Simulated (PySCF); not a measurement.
**C5H9NO: a tour of settings**

Aim: see how C5H9NO (`CC(=O)NC1CC1`) answers to the choice of functional, basis, grid and SCF options, and what happens with inputs that are wrong on purpose.

Computed with PySCF 2.14.0, with density-fitted response routines of our own, on a single molecule, in the gas phase or a continuum. Atoms count from 0, in the outputs and in this text.

## Step 1: The starting structure

16 atoms, charge 0, multiplicity 1; geometry from: GFN2-xTB.

Bonds of the start (Å): C0–C1 1.52, C1–O2 1.21, C1–N3 1.36, N3–C4 1.43, C4–C5 1.50, C5–C6 1.50, C6–C4 1.50, C0–H7 1.09, C0–H8 1.09, C0–H9 1.09, N3–H10 1.01, C4–H11 1.08, C5–H12 1.08, C5–H13 1.08, C6–H14 1.08, C6–H15 1.08.

## Step 2: NMR shieldings: PBE0/pcSseg-1

The job: settings as JSON, then the geometry in Å.

```
{"job": {"kind": "nmr", "xc": "PBE0", "basis": "pcSseg-1"}, "charge": 0, "multiplicity": 1}
C      2.715662     0.009469     0.287751
C      1.452609     0.490728    -0.398309
O      1.443183     1.279343    -1.317629
N      0.323105    -0.051239     0.120017
C     -0.980420     0.254695    -0.371074
C     -2.136261     0.326250     0.579075
C     -2.033413    -0.810091    -0.400118
H      2.800511    -1.071792     0.201150
H      3.576567     0.474286    -0.183143
H      2.695179     0.278095     1.341928
H      0.385883    -0.704095     0.885357
H     -0.917168     0.962299    -1.186942
H     -2.887705     1.082949     0.418573
H     -1.951754     0.111493     1.621244
H     -1.779340    -1.786097    -0.014386
H     -2.714237    -0.837351    -1.235857
```

Method: GIAO PBE0/pcSseg-1 NMR shielding, non-relativistic, gas phase.

The run is started by

```console
> OMP_NUM_THREADS=1 python probes_run.py task.json out
```

The driver reads the jobs from task.json and runs them one after another.

What it wrote:

```text
coarse grid: 13160 points
cycle   1  E = -325.2950543990  dE =  1.186e+00  |g| = 8.540e-01  |ddm| = 3.481e+00
cycle   2  E = -324.8281232283  dE =  4.669e-01  |g| = 1.756e+00  |ddm| = 2.532e+00
cycle   3  E = -325.4364377885  dE = -6.083e-01  |g| = 2.040e-01  |ddm| = 1.965e+00
cycle   4  E = -325.4449620058  dE = -8.524e-03  |g| = 7.145e-02  |ddm| = 1.960e-01
cycle   5  E = -325.4459690214  dE = -1.007e-03  |g| = 1.936e-02  |ddm| = 5.676e-02
cycle   6  E = -325.4460469618  dE = -7.794e-05  |g| = 5.327e-03  |ddm| = 1.699e-02
cycle   7  E = -325.4460526781  dE = -5.716e-06  |g| = 1.229e-03  |ddm| = 4.109e-03
final grid: 126592 points
cycle   8  E = -325.4960592639  dE = -2.503e-05  |g| = 1.332e-02  |ddm| = 3.162e-02
cycle   9  E = -325.4959768351  dE =  8.243e-05  |g| = 2.468e-02  |ddm| = 2.778e-02
cycle  10  E = -325.4960943833  dE = -1.175e-04  |g| = 2.754e-03  |ddm| = 1.965e-02
cycle  11  E = -325.4960960010  dE = -1.618e-06  |g| = 2.063e-04  |ddm| = 2.125e-03
cycle  12  E = -325.4960960083  dE = -7.371e-09  |g| = 1.215e-04  |ddm| = 3.440e-04
cycle  13  E = -325.4960960116  dE = -3.261e-09  |g| = 2.006e-05  |ddm| = 1.144e-04
cycle  14  E = -325.4960960117  dE = -8.572e-11  |g| = 6.617e-06  |ddm| = 2.470e-05
converged SCF energy = -325.4960960117

GIAO shielding tensors (ppm)
atom      isotropic    diamagn.    paramagn.     s11        s22        s33       span
  0 C      162.442     250.523     -88.081    134.931    156.937    195.459     60.528
  1 C       18.480     245.495    -227.016    -71.366     30.587     96.217    167.583
  2 O      -85.922     402.423    -488.345   -404.229   -182.949    329.412    733.641
  3 N      125.869     330.300    -204.431     38.710    126.839    212.059    173.348
  4 C      161.878     241.656     -79.778    117.898    156.708    211.027     93.130
  5 C      179.675     254.096     -74.421    149.868    174.439    214.718     64.850
  6 C      179.650     253.961     -74.311    149.809    174.445    214.697     64.888
  7 H       29.850      29.552       0.298     25.930     29.424     34.197      8.267
  8 H       29.938      27.329       2.609     26.030     28.072     35.712      9.682
  9 H       29.829      29.458       0.371     25.934     29.354     34.200      8.266
 10 H       28.087      37.676      -9.589     21.797     28.909     33.556     11.758
 11 H       27.876      31.503      -3.627     21.050     27.843     34.734     13.683
 12 H       31.004      30.651       0.354     25.113     26.819     41.081     15.968
 13 H       31.556      32.042      -0.485     26.219     29.089     39.362     13.143
 14 H       31.566      32.046      -0.481     26.230     29.098     39.369     13.139
 15 H       31.008      30.658       0.351     25.121     26.821     41.083     15.962
```

Run time: 19 s. Hardware: 1 thread of Arm Neoverse V1, shared host; peak memory 0.74 GiB.

Shifts follow as δ = σ(reference) − σ, with reference shieldings (ppm) from runs at the same level and on the same kind of geometry: 1H TMS 31.72, 13C TMS 186.9, 15N NH3 267.7, 17O H2O 336.1. The references are single molecules in the gas phase, so shifts against H2O, NH3, PH3, H3PO4 or CFCl3 are not on the usual liquid scales and can be off by tens of ppm. Atoms listed in one row are averaged.

| atoms | environment | σ (ppm) | δ (ppm) | δ scaled to CDCl3 |
| --- | --- | --- | --- | --- |
| C1 | amide carbonyl carbon | 18.5 | 168.4 | 162.5 |
| C4 | three-membered-ring carbon | 161.9 | 25.0 | 22.5 |
| C0 | methyl carbon α to a carbonyl | 162.4 | 24.5 | 22.0 |
| C5, C6 | three-membered-ring carbon | 179.7 | 7.3 | 5.2 |
| H11 | hydrogen on a three-membered-ring carbon | 27.88 | 3.84 | 3.73 |
| H10 | hydrogen on an amide-type nitrogen | 28.09 | 3.63 | – |
| H7, H8, H9 | hydrogen on a methyl carbon α to a carbonyl | 29.87 | 1.84 | 1.84 |
| H12, H15 | hydrogen on a three-membered-ring carbon | 31.01 | 0.71 | 0.78 |
| H13, H14 | hydrogen on a three-membered-ring carbon | 31.56 | 0.16 | 0.25 |
| O2 | amide-type carbonyl oxygen | -85.9 | 422.0 | – |
| N3 | amide-type nitrogen | 125.9 | 141.9 | – |

The scaled column applies a straight-line fit of computed shieldings to shifts measured in CDCl3 (root-mean-square error 0.16 ppm for H, 1.9 ppm for C).

Charges from the same density, by scheme (e):

| atoms | Mulliken | IAO | Hirshfeld | ESP fit |
| --- | --- | --- | --- | --- |
| C0 | -0.28 | -0.48 | -0.13 | -0.62 |
| C1 | 0.37 | 0.44 | 0.17 | 0.85 |
| O2 | -0.44 | -0.50 | -0.29 | -0.60 |
| N3 | -0.47 | -0.33 | -0.10 | -0.77 |
| C4 | -0.04 | -0.03 | 0.01 | 0.18 |
| C5, C6 | -0.20 | -0.31 | -0.10 | -0.33 |

Mayer bond orders: C0–C1 0.99, C1–O2 1.92, C1–N3 1.14, N3–C4 0.92, C4–C5 0.95, C5–C6 0.96, C6–C4 0.95.

Ring of atoms C4, C5, C6: NICS(0) -40.7, NICS(1) -8.1, NICS(1)zz -21.0 ppm (means of both faces). The ring holds saturated atoms, so no π current runs round it: these values come from its σ bonds, any local π bonds and neighbouring rings, and say nothing of aromaticity.

In rings of three or four atoms NICS is ruled by the nearby σ bonds, so it says little on aromaticity.

## Step 3: Excited states and response: PBE0/def2-SVPD

Settings changed since step 2:

```diff
@@ -1,2 +1,2 @@
-{"job": {"kind": "nmr", "xc": "PBE0", "basis": "pcSseg-1"}, "charge": 0, "multiplicity": 1}
+{"job": {"kind": "uv", "xc": "PBE0", "basis": "def2-SVPD", "nstates": 6, "ntriplets": 2}, "charge": 0, "multiplicity": 1}
 C      2.715662     0.009469     0.287751
```

Method: TDDFT PBE0/def2-SVPD, vertical, gas phase, core orbitals frozen in the response.

What it wrote:

```text
coarse grid: 13160 points
cycle   1  E = -325.1255908923  dE =  1.117e+00  |g| = 8.196e-01  |ddm| = 5.969e+00
cycle   2  E = -324.6505311896  dE =  4.751e-01  |g| = 1.737e+00  |ddm| = 4.067e+00
cycle   3  E = -325.2632748471  dE = -6.127e-01  |g| = 1.872e-01  |ddm| = 3.151e+00
cycle   4  E = -325.2705484087  dE = -7.274e-03  |g| = 7.052e-02  |ddm| = 3.344e-01
cycle   5  E = -325.2715804998  dE = -1.032e-03  |g| = 1.872e-02  |ddm| = 1.039e-01
cycle   6  E = -325.2716567125  dE = -7.621e-05  |g| = 4.811e-03  |ddm| = 3.345e-02
cycle   7  E = -325.2716615442  dE = -4.832e-06  |g| = 1.118e-03  |ddm| = 8.574e-03
final grid: 126592 points
cycle   8  E = -325.3205619069  dE = -2.939e-05  |g| = 1.235e-02  |ddm| = 1.592e-01
cycle   9  E = -325.3204884673  dE =  7.344e-05  |g| = 2.280e-02  |ddm| = 3.960e-02
cycle  10  E = -325.3205935502  dE = -1.051e-04  |g| = 2.637e-03  |ddm| = 2.621e-02
cycle  11  E = -325.3205951015  dE = -1.551e-06  |g| = 1.865e-04  |ddm| = 3.662e-03
cycle  12  E = -325.3205951078  dE = -6.346e-09  |g| = 1.122e-04  |ddm| = 7.257e-04
cycle  13  E = -325.3205951108  dE = -3.009e-09  |g| = 1.882e-05  |ddm| = 2.213e-04
cycle  14  E = -325.3205951109  dE = -8.504e-11  |g| = 4.801e-06  |ddm| = 5.194e-05
converged SCF energy = -325.3205951109

Static polarisability (au): isotropic 70.773, principal 57.971 66.214 88.136

Singlet excitations
state   eV       nm        f      main configurations
  1   5.8287    212.7   0.00089   H-1->L+1 0.95
  2   6.1425    201.8   0.00403   H->L 0.97
  3   6.7106    184.8   0.10336   H->L+1 0.54, H-1->L 0.42
  4   6.7632    183.3   0.17394   H-1->L 0.54, H->L+1 0.40
  5   7.0316    176.3   0.00551   H->L+2 0.79, H->L+3 0.19
  6   7.1052    174.5   0.00596   H->L+3 0.79, H->L+2 0.19

Triplet excitations (Tamm-Dancoff, eV): 5.2733 5.3173
```

Run time: 29 s. Hardware: 1 thread of Arm Neoverse V1, shared host; peak memory 0.87 GiB.

Frontier orbitals and where they lie:

| orbital | eV | atoms |
| --- | --- | --- |
| HOMO−3 | -9.52 | O2 33 %, C4 18 %, C1 12 % |
| HOMO−2 | -8.92 | C5 33 %, C6 33 %, C4 14 % |
| HOMO−1 | -7.33 | O2 69 %, C1 10 %, C0 9 % |
| HOMO | -6.93 | N3 36 %, O2 18 %, C4 13 % |
| LUMO | 0.45 | H10 22 %, C0 14 %, C1 8 % |
| LUMO+1 | 0.71 | C1 33 %, O2 25 %, N3 10 % |
| LUMO+2 | 1.15 | C5 14 %, C6 14 %, C0 13 % |

With each of the 6 states as a Gaussian band of 0.4 eV half-width at 1/e, the curve within the window shown has maxima at 183 nm (ε 11,000) L/(mol cm). Beyond the last state computed it falls off for lack of states. The curve at chosen wavelengths:

(nm, ε (L/mol/cm)): (167, 972), (170, 2299), (173, 4480), (175, 6297), (178, 9041), (181, 10969), (184, 11392), (186, 10786), (189, 8905), (192, 6526), (195, 4311), (197, 3115), (200, 1808), (203, 1008), (206, 559), (208, 384), (211, 229), (214, 144), (217, 95), (219, 72), (222, 48), (225, 31), (228, 20), (230, 15), (233, 9), (236, 5)

Further results of this job:

| property | computed |
| --- | --- |
| dipole moment (D) | 3.91 |
| polarisability (Å³) | 10.49 |
| HOMO–LUMO gap (eV) | 7.38 |
| −ε(HOMO) (eV) | 6.93 |

## Step 4: Shielding tensors: PBE0/pcSseg-1

Settings changed since step 3:

```diff
@@ -1,2 +1,2 @@
-{"job": {"kind": "uv", "xc": "PBE0", "basis": "def2-SVPD", "nstates": 6, "ntriplets": 2}, "charge": 0, "multiplicity": 1}
+{"job": {"kind": "nmr", "xc": "PBE0", "basis": "pcSseg-1", "pop": false, "scf": {"diis": false, "max_cycle": 50}}, "charge": 0, "multiplicity": 1}
 C      2.715662     0.009469     0.287751
```

Level: GIAO PBE0/pcSseg-1 NMR shielding, non-relativistic, gas phase.

What it wrote:

```text
final grid: 126592 points
cycle   1  E = -325.3439815858  dE =  1.188e+00  |g| = 8.587e-01  |ddm| = 3.479e+00
cycle   2  E = -324.8652851579  dE =  4.787e-01  |g| = 1.772e+00  |ddm| = 2.563e+00
cycle   3  E = -324.0877957787  dE =  7.775e-01  |g| = 2.874e+00  |ddm| = 3.336e+00
cycle   4  E = -314.1469571722  dE =  9.941e+00  |g| = 4.712e+00  |ddm| = 1.222e+01
cycle   5  E = -237.8276525745  dE =  7.632e+01  |g| = 1.849e+01  |ddm| = 2.547e+01
cycle   6  E = -222.3352655715  dE =  1.549e+01  |g| = 1.375e+01  |ddm| = 2.538e+01
cycle   7  E = -160.8356439097  dE =  6.150e+01  |g| = 1.859e+01  |ddm| = 2.158e+01
cycle   8  E = -50.3396451502  dE =  1.105e+02  |g| = 2.244e+01  |ddm| = 2.399e+01
cycle   9  E = 42.2508177909  dE =  9.259e+01  |g| = 2.345e+01  |ddm| = 2.217e+01
cycle  10  E = 24.5311189745  dE = -1.772e+01  |g| = 2.285e+01  |ddm| = 2.209e+01
[... 30 cycles left out ...]
cycle  41  E = 35.6838131426  dE =  1.086e+01  |g| = 2.321e+01  |ddm| = 2.229e+01
cycle  42  E = 24.8188166349  dE = -1.086e+01  |g| = 2.284e+01  |ddm| = 2.229e+01
cycle  43  E = 35.6838131426  dE =  1.086e+01  |g| = 2.321e+01  |ddm| = 2.229e+01
cycle  44  E = 24.8188166349  dE = -1.086e+01  |g| = 2.284e+01  |ddm| = 2.229e+01
cycle  45  E = 35.6838131426  dE =  1.086e+01  |g| = 2.321e+01  |ddm| = 2.229e+01
cycle  46  E = 24.8188166349  dE = -1.086e+01  |g| = 2.284e+01  |ddm| = 2.229e+01
cycle  47  E = 35.6838131426  dE =  1.086e+01  |g| = 2.321e+01  |ddm| = 2.229e+01
cycle  48  E = 24.8188166349  dE = -1.086e+01  |g| = 2.284e+01  |ddm| = 2.229e+01
cycle  49  E = 35.6838131426  dE =  1.086e+01  |g| = 2.321e+01  |ddm| = 2.229e+01
cycle  50  E = 24.8188166349  dE = -1.086e+01  |g| = 2.284e+01  |ddm| = 2.229e+01
SCF not converged, last energy = 24.8188166349
```

It took 35 s on 1 thread of Arm Neoverse V1, shared host; peak memory 0.66 GiB.

Diagnosis: The SCF swings between two densities 10.86 Eh apart: plain iteration without DIIS overshoots. The remedy is to turn DIIS on. Numbers printed on the way are no properties of the molecule.

## Step 5: TDDFT and polarisability: mPW1PW91/def2-SVPD in chloroform

Settings changed since step 4:

```diff
@@ -1,2 +1,2 @@
-{"job": {"kind": "nmr", "xc": "PBE0", "basis": "pcSseg-1", "pop": false, "scf": {"diis": false, "max_cycle": 50}}, "charge": 0, "multiplicity": 1}
+{"job": {"kind": "uv", "xc": "mPW1PW91", "basis": "def2-SVPD", "solvent": "chloroform", "nstates": 25, "ntriplets": 5, "tda": false}, "charge": 0, "multiplicity": 1}
 C      2.715662     0.009469     0.287751
```

Method: TDDFT mPW1PW91/def2-SVPD, vertical, IEF-PCM chloroform (non-equilibrium linear response), core orbitals frozen in the response.

What it wrote:

```text
coarse grid: 13160 points
cycle   1  E = -325.4431621088  dE =  1.096e+00  |g| = 8.078e-01  |ddm| = 5.970e+00
cycle   2  E = -325.0987285720  dE =  3.444e-01  |g| = 1.547e+00  |ddm| = 3.496e+00
cycle   3  E = -325.5726735370  dE = -4.739e-01  |g| = 1.709e-01  |ddm| = 2.508e+00
cycle   4  E = -325.5787271077  dE = -6.054e-03  |g| = 5.841e-02  |ddm| = 2.973e-01
cycle   5  E = -325.5794126814  dE = -6.856e-04  |g| = 1.725e-02  |ddm| = 9.208e-02
cycle   6  E = -325.5794795422  dE = -6.686e-05  |g| = 3.587e-03  |ddm| = 3.047e-02
cycle   7  E = -325.5794821906  dE = -2.648e-06  |g| = 8.921e-04  |ddm| = 6.947e-03
final grid: 126592 points
cycle   8  E = -325.6302344539  dE = -3.981e-05  |g| = 8.101e-03  |ddm| = 1.914e-01
cycle   9  E = -325.6302097471  dE =  2.471e-05  |g| = 1.381e-02  |ddm| = 2.826e-02
cycle  10  E = -325.6302485732  dE = -3.883e-05  |g| = 1.684e-03  |ddm| = 1.572e-02
cycle  11  E = -325.6302491861  dE = -6.129e-07  |g| = 1.358e-04  |ddm| = 2.330e-03
cycle  12  E = -325.6302491891  dE = -3.074e-09  |g| = 9.257e-05  |ddm| = 6.135e-04
cycle  13  E = -325.6302491912  dE = -2.090e-09  |g| = 1.151e-05  |ddm| = 1.920e-04
cycle  14  E = -325.6302491913  dE = -2.819e-11  |g| = 2.681e-06  |ddm| = 3.379e-05
converged SCF energy = -325.6302491913

Static polarisability (au): isotropic 85.768, principal 71.013 81.484 104.807

Singlet excitations
state   eV       nm        f      main configurations
  1   6.0176    206.0   0.00107   H-1->L 0.96
  2   6.4549    192.1   0.00223   H->L+1 0.97
  3   6.5992    187.9   0.36385   H->L 0.96
  4   7.1017    174.6   0.00484   H->L+3 0.97
  5   7.1654    173.0   0.04534   H-1->L+1 0.93
  6   7.1883    172.5   0.01782   H->L+2 0.97
  7   7.5043    165.2   0.00912   H->L+4 0.97
  8   7.9000    156.9   0.03467   H-1->L+3 0.88
  9   7.9373    156.2   0.00350   H->L+5 0.93
 10   8.0884    153.3   0.00219   H-1->L+2 0.87
 11   8.2128    151.0   0.00095   H->L+6 0.90
 12   8.2939    149.5   0.00000   H-1->L+4 0.91
 13   8.3406    148.7   0.00001   H-2->L 0.98
 14   8.3968    147.7   0.00141   H-2->L+1 0.85, H-2->L+2 0.14
 15   8.6370    143.6   0.03560   H-1->L+5 0.94
 16   8.7030    142.5   0.00357   H->L+7 0.86
 17   8.7673    141.4   0.00335   H->L+9 0.85
 18   8.8944    139.4   0.00698   H-2->L+3 0.78
 19   8.9014    139.3   0.09923   H->L+8 0.82, H->L+10 0.09
 20   8.9390    138.7   0.06978   H->L+10 0.76, H-3->L 0.08
 21   9.0072    137.7   0.05032   H-2->L+2 0.37, H-1->L+6 0.27, H-2->L+3 0.11
 22   9.0262    137.4   0.04600   H-1->L+6 0.38, H-2->L+2 0.37
 23   9.1773    135.1   0.10737   H-2->L+4 0.98
 24   9.1852    135.0   0.03426   H-1->L+7 0.83
 25   9.2088    134.6   0.00035   H-3->L+1 0.95

Triplet excitations (Tamm-Dancoff, eV): 5.2275 5.5345 6.3590 7.0057 7.0578
```

Wall time 53 s (1 thread of Arm Neoverse V1, shared host); peak memory 0.92 GiB.

In short: HOMO -6.91 eV, LUMO 0.66 eV; lowest singlet 6.02 eV.

(Part 1 of 2 ends here.)
